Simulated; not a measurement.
# Zn2CdSe3: one candidate of a structure search, part 2 of 4

Aim: relax a trial structure of Zn2CdSe3 and see where it ends.

DFT PBE, scalar-relativistic, plane waves, PAW. Earlier steps stand in the parts before.

## Step 3: Rough relaxation on the coarse mesh

Input file input.yaml:

```yaml
crystal:
  lattice:
    - [-2.85184957, 2.85184957, 4.44228669]
    - [2.85184957, -2.85184957, 4.44228669]
    - [2.85184957, 2.85184957, -4.44228669]
  atoms:
    - { symbol: Zn, position: [0.5, 0.0, 0.5] }
    - { symbol: Zn, position: [0.0, 0.5, 0.5] }
    - { symbol: Cd, position: [0.0, 0.0, 0.0] }
    - { symbol: Se, position: [0.73953906, 0.73953906, 0.0] }
    - { symbol: Se, position: [0.26046094, 0.26046094, 0.0] }
    - { symbol: Se, position: [0.5, 0.5, 0.0] }
basis:
  ecutwfc: 420
kpoints:
  mp_grid: { grid: [4, 4, 4] }
hamiltonian:
  xc: pbe
scf:
  occupations: { method: gaussian, width: 0.1 }
  lower_state_search: "off"
output:
  forces: true
  stress: true
  eigenvalues: true
relax:
  adjacent_minimum: "off"
  f_tol: 0.04
  max_steps: 70
  cell: { stress_tol: 0.4 }
```

Launch:

```console
$ dft run input.yaml --threads 1 --pin off --max-ram 2560MiB --backend cpu --events-out ev --progress --plain --runs-dir out
```

Log:

```text
Warning: RAYON_NUM_THREADS=1 ignored (pool sized by the plan → 1); use --threads N
Engine: dft, aarch64-unknown-linux-gnu
Pseudopotentials: kind: paw
Pseudopotential: Zn, paw, valence charge 12, recommended cutoff 420 eV (normal), Zn.paw
Pseudopotential: Cd, paw, valence charge 20, recommended cutoff 420 eV (normal), Cd.paw
Pseudopotential: Se, paw, valence charge 16, recommended cutoff 420 eV (normal), Se.paw
Functional definition: PBE
  parameter kappa = 0.804
  parameter beta = 0.06672455060314922
  exchange = pbe_x(kappa = kappa, mu = beta*pi^2/3)
  correlation = pbe_c(beta = beta)
Crystal: 6 atoms, lattice volume = 144.517 Å³
Basis set: ecut = 420 eV, 2807 PW (Γ), exchange–correlation on 90×90×90 points (8 copies of the dense FFT grid, shifted against one another)
Bands: 56, of which v1, the nominal top of the filled ones, is band 46 counted from 1 (45 counted from 0)
Symmetry: 16 space group operations
Space group: I4/mmm (ITA 139), of the structure as read, at distance tolerance 5.2e-5 Å
k-points: 13 of 64
Non-local potential: Zn, projectors of the file, l = 0: 2, l = 1: 2, l = 2: 3, l = 3: 1
Non-local potential: Cd, projectors of the file, l = 0: 3, l = 1: 2, l = 2: 2, l = 3: 1
Non-local potential: Se, projectors of the file, l = 0: 2, l = 1: 2, l = 2: 3, l = 3: 1
PAW form: soft (Blöchl's): semilocal exchange-correlation on the pseudo side does not see the compensation charge
PAW one-centre angular grid: Zn, 590 points (default); XC on 64 Gauss nodes
PAW one-centre angular grid: Cd, 590 points (default); XC on 64 Gauss nodes
PAW one-centre angular grid: Se, 590 points (default); XC on 64 Gauss nodes
Initial density: superposition of atomic densities (neutral atoms: chi_scale 0, normalization atom), corrected by the library's trained network
Initial wavefunctions: pseudopotential atomic-orbital guess
Functional: x = pbe(κ = 0.804, μ = 0.2195149727645171), c = pbe(β = 0.06672455060314922)
SCF iter   1: F=—  HF=-31295.139195 eV  |F-HF|=—  |Δ(HF+E_count)|=         —  Δρ=3.77e-3  dr2=4.42e-2  ethr=1.77e-3  ⟨swp⟩=6.9  Hψ=2825  notcnv=0  defer=7
preconditioner: auto → LDOS  [insulator: Δε(μ)=0.101 eV  Ē_g=11.010 eV  σ=0.100 eV  W_gap=0.53  n_scr=34 (ndim 8)  ℏωp=22.7 eV  f_vac=0.063  D(μ)=3.08/eV (n_scr^D=14)  ε∞_Penn≈5.3  β→1.0]
SCF iter   2: F=—  HF=-31295.131871 eV  |F-HF|=—  |Δ(HF+E_count)|=   7.32e-3  Δρ=1.58e-3  dr2=4.09e-3  ethr=4.81e-5  ⟨swp⟩=2.2  Hψ=1329  notcnv=0  defer=18
SCF iter   3: F=—  HF=-31295.131650 eV  |F-HF|=—  |Δ(HF+E_count)|=   2.21e-4  Δρ=1.37e-3  dr2=2.27e-3  ethr=4.44e-6  ⟨swp⟩=2.0  Hψ=1284  notcnv=0  defer=18
SCF iter   4: F=—  HF=-31295.130832 eV  |F-HF|=—  |Δ(HF+E_count)|=   8.18e-4  Δρ=4.56e-4  dr2=2.04e-4  ethr=2.46e-6  ⟨swp⟩=2.0  Hψ=1284  notcnv=0  defer=18
SCF iter   5: F=—  HF=-31295.130742 eV  |F-HF|=—  |Δ(HF+E_count)|=   8.92e-5  Δρ=1.80e-4  dr2=3.72e-5  ethr=2.22e-7  ⟨swp⟩=2.0  Hψ=929  notcnv=0  defer=18
SCF iter   6: F=—  HF=-31295.130760 eV  |F-HF|=—  |Δ(HF+E_count)|=   1.75e-5  Δρ=4.50e-5  dr2=5.60e-6  ethr=4.04e-8  ⟨swp⟩=2.0  Hψ=953  notcnv=0  defer=18
SCF iter   7: F=—  HF=-31295.130759 eV  |F-HF|=—  |Δ(HF+E_count)|=   8.81e-7  Δρ=1.31e-5  dr2=5.64e-7  ethr=6.08e-9  ⟨swp⟩=2.0  Hψ=890  notcnv=0  defer=18
SCF iter   8: F=-31295.130759 eV  HF=-31295.130759 eV  |F-HF|=1.48e-8  |Δ(HF+E_count)|=   1.09e-7  Δρ=2.95e-6  dr2=2.00e-8  ethr=1.09e-10  ⟨swp⟩=10.0  Hψ=3543  notcnv=0
SCF 1 converged in 8 iterations: F = -31295.130759 eV  dr2 = 2.00e-8
relax step   1: F+E_penalty+E_count = -31295.13075898 eV  Δ(F+E_penalty+E_count) = +0.000e0 eV  max|allowed force component| = 3.585e0 eV/Å  Δτ_max = 0.0000 Å  P = +14.510 GPa  Ω = 144.517 Å³  (8 SCF iters, dr2 threshold 1.00e-7 eV, accepted)
Crystal: 6 atoms, lattice volume = 151.300 Å³
Basis set: ecut = 420 eV, 2975 PW (Γ), exchange–correlation on 90×90×90 points (8 copies of the dense FFT grid, shifted against one another)
Initial density: handed on by an earlier stage of this run
Initial wavefunctions: those handed on with the density
iter 1 solved again at ethr=7.14e-5 eV; its pass at ethr=3.10e-3 eV (dr2=6.57e-2 eV) is discarded
SCF iter   1: F=—  HF=-31296.852385 eV  |F-HF|=—  |Δ(HF+E_count)|=         —  Δρ=4.66e-3  dr2=6.58e-2  ethr=7.14e-5  ⟨swp⟩=2.0  Hψ=3899  notcnv=0
preconditioner: auto → LDOS  [metal: Δε(μ)=0.028 eV  Ē_g=10.711 eV  σ=0.100 eV  W_gap=0.15  n_scr=34 (ndim 8)  ℏωp=22.2 eV  f_vac=0.069  D(μ)=6.88/eV (n_scr^D=60)  β→1.0]
SCF iter   2: F=—  HF=-31296.843263 eV  |F-HF|=—  |Δ(HF+E_count)|=   9.12e-3  Δρ=3.42e-3  dr2=1.93e-2  ethr=7.14e-5  ⟨swp⟩=2.0  Hψ=1400  notcnv=0
SCF iter   3: F=—  HF=-31296.842084 eV  |F-HF|=—  |Δ(HF+E_count)|=   1.18e-3  Δρ=2.33e-3  dr2=1.26e-2  ethr=2.10e-5  ⟨swp⟩=2.0  Hψ=1404  notcnv=0  defer=6
SCF iter   4: F=—  HF=-31296.838092 eV  |F-HF|=—  |Δ(HF+E_count)|=   3.99e-3  Δρ=1.52e-3  dr2=2.38e-3  ethr=1.37e-5  ⟨swp⟩=2.0  Hψ=964  notcnv=0  defer=6
SCF iter   5: F=—  HF=-31296.837330 eV  |F-HF|=—  |Δ(HF+E_count)|=   7.61e-4  Δρ=3.68e-4  dr2=4.45e-4  ethr=2.59e-6  ⟨swp⟩=2.0  Hψ=900  notcnv=0  defer=6
SCF iter   6: F=—  HF=-31296.837264 eV  |F-HF|=—  |Δ(HF+E_count)|=   6.64e-5  Δρ=1.25e-4  dr2=4.61e-5  ethr=4.83e-7  ⟨swp⟩=2.4  Hψ=1027  notcnv=0  defer=6
SCF iter   7: F=—  HF=-31296.837260 eV  |F-HF|=—  |Δ(HF+E_count)|=   4.43e-6  Δρ=5.10e-5  dr2=8.49e-6  ethr=5.02e-8  ⟨swp⟩=2.2  Hψ=1064  notcnv=0  defer=6
SCF iter   8: F=—  HF=-31296.837258 eV  |F-HF|=—  |Δ(HF+E_count)|=   1.76e-6  Δρ=1.85e-5  dr2=1.23e-6  ethr=9.23e-9  ⟨swp⟩=2.2  Hψ=1242  notcnv=0  defer=6
SCF iter   9: F=-31296.837257 eV  HF=-31296.837258 eV  |F-HF|=1.90e-7  |Δ(HF+E_count)|=   9.25e-8  Δρ=6.72e-6  dr2=1.84e-7  ethr=6.52e-10  ⟨swp⟩=9.0  Hψ=3328  notcnv=0
SCF 2 converged in 9 iterations: F = -31296.837257 eV  dr2 = 1.84e-7
relax step   2: F+E_penalty+E_count = -31296.83725749 eV  Δ(F+E_penalty+E_count) = -1.706e0 eV  max|allowed force component| = 9.968e-1 eV/Å  Δτ_max = 0.0609 Å  P = +6.971 GPa  Ω = 151.300 Å³  energy of the carried Pulay correction = -1.475e-3 eV  (9 SCF iters, dr2 threshold 6.00e-7 eV, accepted)
Crystal: 6 atoms, lattice volume = 154.691 Å³
Basis set: ecut = 420 eV, 3049 PW (Γ), exchange–correlation on 90×90×90 points (8 copies of the dense FFT grid, shifted against one another)
iter 1 solved again at ethr=1.79e-5 eV; its pass at ethr=3.10e-3 eV (dr2=1.65e-2 eV) is discarded
SCF iter   1: F=—  HF=-31297.621565 eV  |F-HF|=—  |Δ(HF+E_count)|=         —  Δρ=2.76e-3  dr2=1.65e-2  ethr=1.79e-5  ⟨swp⟩=2.5  Hψ=4206  notcnv=0
preconditioner: auto → LDOS  [insulator: Δε(μ)=0.108 eV  Ē_g=10.600 eV  σ=0.100 eV  W_gap=0.53  n_scr=34 (ndim 8)  ℏωp=21.9 eV  f_vac=0.070  D(μ)=4.19/eV (n_scr^D=22)  ε∞_Penn≈5.3  β→1.0]
SCF iter   2: F=—  HF=-31297.619784 eV  |F-HF|=—  |Δ(HF+E_count)|=   1.78e-3  Δρ=2.69e-3  dr2=6.74e-3  ethr=1.79e-5  ⟨swp⟩=2.0  Hψ=1387  notcnv=0
SCF iter   3: F=—  HF=-31297.618097 eV  |F-HF|=—  |Δ(HF+E_count)|=   1.69e-3  Δρ=1.16e-3  dr2=2.30e-3  ethr=7.32e-6  ⟨swp⟩=2.2  Hψ=1273  notcnv=0
SCF iter   4: F=—  HF=-31297.617152 eV  |F-HF|=—  |Δ(HF+E_count)|=   9.45e-4  Δρ=3.45e-4  dr2=3.29e-4  ethr=2.50e-6  ⟨swp⟩=2.0  Hψ=1037  notcnv=0
SCF iter   5: F=—  HF=-31297.617101 eV  |F-HF|=—  |Δ(HF+E_count)|=   5.07e-5  Δρ=1.02e-4  dr2=3.53e-5  ethr=3.58e-7  ⟨swp⟩=2.0  Hψ=1170  notcnv=0
SCF iter   6: F=—  HF=-31297.617097 eV  |F-HF|=—  |Δ(HF+E_count)|=   3.76e-6  Δρ=3.63e-5  dr2=2.57e-6  ethr=3.84e-8  ⟨swp⟩=2.0  Hψ=1213  notcnv=0
SCF iter   7: F=-31297.617097 eV  HF=-31297.617097 eV  |F-HF|=2.13e-8  |Δ(HF+E_count)|=   5.61e-7  Δρ=9.46e-6  dr2=1.67e-7  ethr=6.52e-10  ⟨swp⟩=9.5  Hψ=3972  notcnv=0
SCF 3 converged in 7 iterations: F = -31297.617097 eV  dr2 = 1.67e-7
relax step   3: F+E_penalty+E_count = -31297.61709652 eV  Δ(F+E_penalty+E_count) = -7.798e-1 eV  max|allowed force component| = 5.522e-1 eV/Å  Δτ_max = 0.0190 Å  P = +2.821 GPa  Ω = 154.691 Å³  energy of the carried Pulay correction = -2.188e-3 eV  (7 SCF iters, dr2 threshold 6.00e-7 eV, accepted)
[... from here on, the SCF cycles and remarks between the steps are left out ...]
relax step   4: F+E_penalty+E_count = -31297.89563208 eV  Δ(F+E_penalty+E_count) = -2.785e-1 eV  max|allowed force component| = 2.302e-1 eV/Å  Δτ_max = 0.0256 Å  P = +1.277 GPa  Ω = 152.843 Å³  energy of the carried Pulay correction = -1.802e-3 eV  (8 SCF iters, dr2 threshold 6.00e-7 eV, accepted)
relax step   5: F+E_penalty+E_count = -31297.97510253 eV  Δ(F+E_penalty+E_count) = -7.947e-2 eV  max|allowed force component| = 6.929e-2 eV/Å  Δτ_max = 0.0433 Å  P = -1.136 GPa  Ω = 158.439 Å³  energy of the carried Pulay correction = -2.957e-3 eV  (7 SCF iters, dr2 threshold 6.00e-7 eV, accepted)
relax step   6: F+E_penalty+E_count = -31297.98400366 eV  Δ(F+E_penalty+E_count) = -8.901e-3 eV  max|allowed force component| = 5.119e-2 eV/Å  Δτ_max = 0.0122 Å  P = +0.232 GPa  Ω = 151.207 Å³  energy of the carried Pulay correction = -1.456e-3 eV  (7 SCF iters, dr2 threshold 6.00e-7 eV, accepted)
relax step   7: F+E_penalty+E_count = -31297.99715269 eV  Δ(F+E_penalty+E_count) = -1.315e-2 eV  max|allowed force component| = 4.489e-2 eV/Å  Δτ_max = 0.0087 Å  P = +0.006 GPa  Ω = 153.389 Å³  energy of the carried Pulay correction = -1.916e-3 eV  (6 SCF iters, dr2 threshold 6.00e-7 eV, accepted)
relax step   8: F+E_penalty+E_count = -31297.99775469 eV  Δ(F+E_penalty+E_count) = -6.020e-4 eV  max|allowed force component| = 2.761e-2 eV/Å  Δτ_max = 0.0046 Å  P = -0.027 GPa  Ω = 153.337 Å³  energy of the carried Pulay correction = -1.905e-3 eV  (5 SCF iters, dr2 threshold 1.26e-7 eV, accepted)
relax step   9: F+E_penalty+E_count = -31298.02446287 eV  Δ(F+E_penalty+E_count) = -2.671e-2 eV  max|allowed force component| = 3.044e-2 eV/Å  Δτ_max = 0.0000 Å  P = +0.282 GPa  Ω = 153.337 Å³  stress off target by 8.08e-1 GPa  SCF on the basis re-selected at this cell (its energy is not comparable with the rows above)  (7 SCF iters)
relax step  10: F+E_penalty+E_count = -31298.02685172 eV  Δ(F+E_penalty+E_count) = -2.389e-3 eV  max|allowed force component| = 1.054e-2 eV/Å  Δτ_max = 0.0122 Å  P = -0.093 GPa  Ω = 154.384 Å³  energy of the carried Pulay correction = -2.236e-4 eV  (6 SCF iters, dr2 threshold 6.00e-7 eV, accepted)
iter 1 solved again at ethr=6.66e-7 eV; its pass at ethr=3.10e-3 eV (dr2=6.13e-4 eV) is discarded
SCF iter   1: F=—  HF=-31298.025469 eV  |F-HF|=—  |Δ(HF+E_count)|=         —  Δρ=2.25e-4  dr2=1.96e-6  ethr=6.66e-7  ⟨swp⟩=3.0  Hψ=4255  notcnv=0
preconditioner: auto → LDOS  [metal: Δε(μ)=0.077 eV  Ē_g=10.604 eV  σ=0.100 eV  W_gap=0.37  n_scr=36 (ndim 8)  ℏωp=22.0 eV  f_vac=0.065  D(μ)=3.81/eV (n_scr^D=22)  β→1.0]
SCF iter   2: F=—  HF=-31298.027112 eV  |F-HF|=—  |Δ(HF+E_count)|=   1.64e-3  Δρ=1.66e-5  dr2=2.72e-7  ethr=2.13e-9  ⟨swp⟩=2.1  Hψ=1254  notcnv=0
SCF iter   3: F=—  HF=-31298.027112 eV  |F-HF|=—  |Δ(HF+E_count)|=   6.88e-8  Δρ=2.21e-5  dr2=4.88e-7  ethr=2.96e-10  ⟨swp⟩=2.3  Hψ=1041  notcnv=0
SCF iter   4: F=—  HF=-31298.027112 eV  |F-HF|=—  |Δ(HF+E_count)|=   1.92e-7  Δρ=3.18e-6  dr2=1.53e-8  ethr=2.96e-10  ⟨swp⟩=2.0  Hψ=991  notcnv=0
SCF iter   5: F=-31298.027112 eV  HF=-31298.027112 eV  |F-HF|=4.11e-10  |Δ(HF+E_count)|=   2.95e-8  Δρ=4.96e-7  dr2=4.75e-10  ethr=4.17e-12  ⟨swp⟩=6.5  Hψ=3107  notcnv=0
SCF 11 converged in 5 iterations: F = -31298.027112 eV  dr2 = 4.75e-10
relax step  11: F+E_penalty+E_count = -31298.02711176 eV  Δ(F+E_penalty+E_count) = -2.600e-4 eV  max|allowed force component| = 1.048e-2 eV/Å  Δτ_max = 0.0000 Å  P = -0.094 GPa  Ω = 154.384 Å³  stress off target by 2.67e-1 GPa  SCF on the basis re-selected at this cell (its energy is not comparable with the rows above)  (5 SCF iters)
basis re-selected at this cell: Δ(F+E_penalty+E_count) = -2.600e-4 eV, ΔP = -0.001 GPa vs the last step (what re-selecting the basis moved, of the pressure what is left beyond the Pulay correction that the steps carried, after the strain that the cell walked since its last selection, with what the two solves' SCF thresholds leave and, on support functions, any second-order correction that the steps lacked; it is no measure of the basis error at this ecutwfc). This SCF's stress stands 2.67e-1 GPa from its target on what of the cell is left free (relax.cell.stress_tol is 4.00e-1 GPa) and its largest allowed force component is 1.05e-2 eV/Å (relax.f_tol is 4.00e-2 eV/Å): within both
SCF converged after 5 iterations
Free energy (F): -31298.027112 eV
Harris-Foulkes:  -31298.027112 eV  (|F-HF|=4.11e-10)
Internal energy: -31298.008061 eV  (E = F + TS)
E sigma→0 (E₀):  -31298.017586 eV
Entropy (-TS):   -0.019051 eV (-3.175 meV/atom)
Fermi energy:    6.868467 eV
--- Per-component energies (eV) ---
  E_band       = -1725.719133
  E_kinetic    = 1114.045885
  E_local      = -15371.174471  (includes V_loc(G=0)·N_el)
  E_nonlocal   = -524.907019
  E_hartree    = 7173.615116
  E_xc         = -758.739850
  E_vxc        = -613.092789  (∫ρ·V_xc dr)
  E_paw        = -13472.568724  (= ΣΔE_a)
  E_vpaw       = -677.819800  (= ΣTr[D̂ρ^β])
  E_aug_tail   = -0.002504  (compensation charges beyond the density's cutoff)
  E_ewald      = -9458.276496
  E_smearing   = -0.019051  (= −TS)
  E_closure    = 0.000000  (closes the sum)
  Σ components = -31298.027112   (vs F -31298.027112, Δ=0.00e0)
--- Forces (eV/Å), atoms counted from 1 ---
  atom   1  Zn     0.00000000     0.00000000    -0.00000000
  atom   2  Zn     0.00000000     0.00000000     0.00000000
  atom   3  Cd    -0.00000000     0.00000000     0.00000000
  atom   4  Se    -0.00000000    -0.00000000     0.01048146
  atom   5  Se     0.00000000    -0.00000000    -0.01048146
  atom   6  Se     0.00000000     0.00000000    -0.00000000
  max |Σ_I F_I| component: 1.73e-18 eV/Å
--- Stress (GPa, compression-positive) ---
       -0.006866       0.000000       0.000000
        0.000000      -0.006866       0.000000
       -0.000000      -0.000000      -0.267260
  P = ⅓ Tr σ = -0.0937 GPa (-0.937 kbar)
--- Band table (eV; the first three rows and the last of 13) ---
  k-point 0: bands = ["-95.8291", "-56.8945", "-56.8945", "-56.8431", "-41.4113", "-41.3979", "-41.3979", "-41.3623", "-41.3607", "-40.3620", "-40.3617", "-40.3179", "-40.3179", "-40.3178", "-40.3178", "-40.1977", "-40.1975", "-40.1975", "-40.1968", "-6.9871", "-5.0086", "-4.8271", "-2.2084", "-1.8583", "-1.8238", "-1.7610", "-1.7610", "-0.1915", "0.0179", "0.0214", "0.0214", "0.0268", "0.0523", "0.0523", "0.0572", "0.1726", "0.2104", "2.0770", "2.1816", "3.1065", "3.1065", "5.1415", "5.1415", "5.7625", "6.3458", "6.3458", "6.9499", "8.1428", "9.3380", "9.3380", "9.9890", "11.2180", "11.5501", "12.8962", "14.3490", "15.6004"]
  k-point 1: bands = ["-95.8291", "-56.8946", "-56.8946", "-56.8431", "-41.4113", "-41.3979", "-41.3979", "-41.3623", "-41.3607", "-40.3620", "-40.3617", "-40.3179", "-40.3179", "-40.3179", "-40.3178", "-40.1976", "-40.1975", "-40.1973", "-40.1969", "-6.8655", "-4.9675", "-4.9384", "-2.0737", "-1.8114", "-1.7604", "-1.7403", "-1.7312", "-0.1626", "-0.1536", "-0.0705", "-0.0271", "0.0052", "0.0054", "0.0232", "0.0241", "0.0406", "0.0692", "1.5020", "2.3814", "2.4297", "3.8955", "4.7225", "5.4024", "6.0194", "6.1658", "6.9367", "7.6395", "8.0396", "8.4123", "10.4947", "10.6410", "11.0013", "12.0978", "13.6784", "14.0649", "15.4977"]
  k-point 2: bands = ["-95.8291", "-56.8946", "-56.8946", "-56.8431", "-41.4113", "-41.3979", "-41.3979", "-41.3623", "-41.3607", "-40.3619", "-40.3618", "-40.3179", "-40.3179", "-40.3178", "-40.3178", "-40.1976", "-40.1976", "-40.1971", "-40.1971", "-6.7431", "-5.0977", "-4.8644", "-1.9069", "-1.7189", "-1.7135", "-1.7035", "-1.6702", "-0.3431", "-0.3349", "-0.1615", "-0.1613", "-0.0892", "-0.0191", "-0.0000", "0.0207", "0.0265", "0.0535", "1.5935", "1.9808", "2.6085", "2.7045", "4.3925", "5.4574", "6.6316", "7.2028", "7.9656", "8.1543", "8.3849", "8.9801", "9.7579", "10.9465", "11.8096", "11.8514", "13.6459", "13.9998", "14.3156"]
  k-point 12: bands = ["-95.8291", "-56.8945", "-56.8945", "-56.8431", "-41.4113", "-41.3979", "-41.3979", "-41.3623", "-41.3607", "-40.3619", "-40.3618", "-40.3179", "-40.3179", "-40.3178", "-40.3178", "-40.1977", "-40.1975", "-40.1975", "-40.1968", "-6.7940", "-5.3881", "-4.8044", "-2.2093", "-1.8703", "-1.8232", "-1.7499", "-1.7499", "-0.1907", "0.0152", "0.0255", "0.0255", "0.0271", "0.0518", "0.0518", "0.0571", "0.1071", "0.2062", "2.3570", "2.7610", "2.7610", "2.8744", "5.5620", "5.5837", "5.5837", "6.7964", "6.9286", "6.9286", "7.1578", "8.8956", "8.8956", "10.3067", "11.4628", "11.7624", "12.9058", "12.9058", "13.6893"]
--- Relaxed structure (9 steps of the walk, 9 accepted, 2 SCFs on fresh bases) ---
  F+E_penalty+E_count = -31298.02711176 eV   max|allowed force component| = 1.048e-2 eV/Å   (the final SCF, on the basis selected at the relaxed cell)
  cell:  # Å, volume = 154.3841 Å³
    - [-2.698883150053944, 2.698883150053944, 5.298760738583558]
    - [2.698883150053944, -2.698883150053944, 5.298760738583558]
    - [2.698883150053944, 2.698883150053944, -5.298760738583558]
  atoms:
    - { symbol: Zn, position: [0.49999999999999994, 1.138965242755585e-19, 0.49999999999999994] }
    - { symbol: Zn, position: [1.1389652427555684e-19, 0.49999999999999994, 0.49999999999999994] }
    - { symbol: Cd, position: [1.1389652427555708e-19, 1.1389652427555585e-19, -1.2343520352866848e-33] }
    - { symbol: Se, position: [0.7585840455113405, 0.7585840455113405, -1.691068832373306e-34] }
    - { symbol: Se, position: [0.24141595448865932, 0.24141595448865932, -1.6271261127243078e-34] }
    - { symbol: Se, position: [0.49999999999999994, 0.49999999999999994, -1.9472983856477906e-34] }
```

Wall time 94 s (1 thread of Arm Neoverse V2, shared host); peak memory 0.49 GiB.

Step by step:

| step | E - E(step 1) (eV/cell) | largest force component (eV/Å) | pressure (GPa) | volume (Å³) |
| --- | --- | --- | --- | --- |
| 1 | 0.0000 | 3.5852 | 14.51 | 144.52 |
| 2 | -1.7065 | 0.9968 | 6.97 | 151.30 |
| 3 | -2.4863 | 0.5522 | 2.82 | 154.69 |
| 4 | -2.7649 | 0.2302 | 1.28 | 152.84 |
| 5 | -2.8443 | 0.0693 | -1.14 | 158.44 |
| 6 | -2.8532 | 0.0512 | 0.23 | 151.21 |
| 7 | -2.8664 | 0.0449 | 0.01 | 153.39 |
| 8 | -2.8670 | 0.0276 | -0.03 | 153.34 |
| 9 | -2.8937 | 0.0304 | 0.28 | 153.34 |
| 10 | -2.8961 | 0.0105 | -0.09 | 154.38 |
| 11 | -2.8964 | 0.0105 | -0.09 | 154.38 |

Step 1 is the start. Steps 9, 11 each repeat the geometry before them on a plane-wave basis chosen anew, so the energy can jump there without any move.

Lengths and angles in the start's conventional setting:

|  | before | after | change |
| --- | --- | --- | --- |
| a (Å) | 5.704 | 5.398 | -5.4 % |
| b (Å) | 5.704 | 5.398 | -5.4 % |
| c (Å) | 8.885 | 10.598 | +19.3 % |
| volume (Å³/atom) | 24.09 | 25.73 | +6.8 % |
| shortest distance (Å) | 2.128 | 2.558 | +20.2 % |
| space group (0.01 Å) | I4/mmm | I4/mmm | same |

Forces and stress were held to the start's 16 operations: a distortion of lower symmetry was not tested.

(Part 2 of 4 ends here.)
